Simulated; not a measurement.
# As4 (SMILES [As]12[As]3[As]1[As]23): PBE-QIDH/cc-pVDZ

What is the vertical singlet–triplet gap of As4 at PBE-QIDH/cc-pVDZ? 

The results are computed with an electronic-structure code.

24 further runs of the same task are left out: 7 that didn't finish, 17 set aside as unsound or not needed. Runs told in other sessions of the task aren't counted.

### Step 1. The system as given

As4: 4 atoms, total charge 0, spin state singlet. SMILES: `[As]12[As]3[As]1[As]23`. The shape is that of a PBE0-D4/def2-TZVP optimisation.

Bond lengths: As1–As2 2.424 Å, As1–As3 2.424 Å, As2–As3 2.424 Å, As1–As4 2.424 Å, As2–As4 2.424 Å, As3–As4 2.424 Å. Some angles: As1–As2–As3 60.0°, As1–As2–As4 60.0°, As3–As2–As4 60.0°, As2–As1–As3 60.0°, As2–As1–As4 60.0°, As3–As1–As4 60.0°, As1–As3–As2 60.0°, As1–As3–As4 60.0°, As2–As3–As4 60.0°, As1–As4–As2 60.0°.

### Step 2. The energy at PBE-QIDH/cc-pVDZ

The input, run.yaml:

```yaml
crystal:
  periodic: [false, false, false]
  atoms:
    - {symbol: As, position_ang: [0.408230, -1.037610, 0.980150]}
    - {symbol: As, position_ang: [-0.244980, 1.281220, 0.708840]}
    - {symbol: As, position_ang: [-1.243230, -0.430680, -0.687660]}
    - {symbol: As, position_ang: [1.079970, 0.187070, -1.001320]}
basis:
  gaussian: {orbitals: cc-pVDZ}
accuracy: high
hamiltonian: {xc: {name: PBE-QIDH}}
output: {orbitals: {seedname: orbitals}}
correlation: {frozen_orbitals: {As: 9}}
```

Run with:

```
$ dft run run.yaml --threads 1 --pin off --max-ram 3480MiB --events-out events.jsonl --progress --plain --runs-dir runs
```

Standard output:

```text
Warning: RAYON_NUM_THREADS=1 ignored (pool sized by the plan → 1); use --threads N
Functional definition: PBE-QIDH
  name "PBE-QIDH"
  parameter a = 3^(-1/3)
  parameter c = 1/3
  exchange = (1 - a)*pbe_x + a*exact_x
  correlation = (1 - c)*pbe_c + c*(mp2_os + mp2_ss)
2312 factors; integrals over basis functions are off by at most 4.5e-9 eV
mean field evaluation 1: about -243289.1418 eV, gradient 5.2e0 eV
mean field evaluation 2: about -243289.4824 eV, gradient 6.0e0 eV
mean field evaluation 4: about -243289.7169 eV, gradient 1.2e0 eV
mean field evaluation 8: about -243289.7264 eV, gradient 5.9e-3 eV
mean field evaluation 16: about -243289.7264 eV, gradient 5.0e-7 eV
mean field -243289.72643499 eV, -8940.7325387863 hartree, gradient 2.6e-8 eV, S^2 0.000000; 0 other end points of the search recorded, 0 dependent functions left out
36 core orbitals not correlated: weight in the atoms' cores, before any rotation towards them, 1.000 or more for the frozen orbitals, at most 0.000 for the correlated occupied ones
reference -243289.72643569 eV, -8940.7325388120 hartree; 30, 30 occupied and 42, 42 virtual orbitals, 2312 factors
second order -15.73464528 eV of doubles, -0.00000000 eV of singles
Total energy: -243294.97131745 eV, -8940.9252846615 hartree
```

It took 15 s on 1 thread of Intel Xeon Platinum 8559C (Emerald Rapids), shared host; peak memory 0.62 GiB.

### Step 3. The triplet

The input, molecule.yaml:

```yaml
crystal:
  periodic: [false, false, false]
  atoms:
    - {symbol: As, position_ang: [0.408230, -1.037610, 0.980150]}
    - {symbol: As, position_ang: [-0.244980, 1.281220, 0.708840]}
    - {symbol: As, position_ang: [-1.243230, -0.430680, -0.687660]}
    - {symbol: As, position_ang: [1.079970, 0.187070, -1.001320]}
basis:
  gaussian: {orbitals: cc-pVDZ}
output: {orbitals: {seedname: orbitals}}
accuracy: high
magnetization: {spin_polarized: true, initial_magnetization: 2}
hamiltonian: {xc: {name: PBE-QIDH}}
correlation: {frozen_orbitals: {As: 9}}
```

Run with:

```
$ dft run molecule.yaml --threads 1 --pin off --max-ram 3480MiB --events-out events.jsonl --progress --plain --runs-dir runs
```

Standard output, cut to the lines that bear on the results:

```text
Warning: RAYON_NUM_THREADS=1 ignored (pool sized by the plan → 1); use --threads N
[... 2 set-up lines as earlier in the session ...]
[...]
2312 factors; integrals over basis functions are off by at most 4.5e-9 eV
[...]
mean field -243285.86339538 eV, -8940.5905746992 hartree, gradient 2.2e-8 eV, S^2 2.016806; 9 other end points of the search recorded, 0 dependent functions left out
36 core orbitals not correlated: weight in the atoms' cores, before any rotation towards them, 1.000 or more for the frozen orbitals, at most 0.000 for the correlated occupied ones
reference -243285.86339609 eV, -8940.5905747254 hartree; 31, 29 occupied and 41, 43 virtual orbitals, 2312 factors
second order -14.88775430 eV of doubles, -0.00000000 eV of singles
Total energy: -243290.82598086 eV, -8940.7729463519 hartree
```

Wall time 1.7 min (1 thread of Intel Xeon Platinum 8559C (Emerald Rapids), shared host); peak memory 0.99 GiB.

### Step 4. Outcome

Level: PBE-QIDH/cc-pVDZ, 36 core orbitals frozen.

| quantity | value |
| --- | --- |
| singlet: total energy | -8940.92528 Eh |
| singlet: HOMO energy (SCF part's orbitals) | -8.42 eV |
| singlet: LUMO energy (SCF part's orbitals) | 0.59 eV |
| singlet: HOMO–LUMO gap (SCF part's orbitals) | 9.01 eV |
| triplet: total energy | -8940.77295 Eh |
| triplet: HOMO energy (SCF part's orbitals) (highest over α and β) | -4.79 eV |
| triplet: LUMO energy (SCF part's orbitals) (lowest over α and β) | -3.15 eV |
| triplet: ⟨S²⟩ | 2.017 |
| vertical energy of the triplet above the singlet | 4.145 eV |

In words: At this shape the triplet lies 4.15 eV (96 kcal/mol) above the singlet.
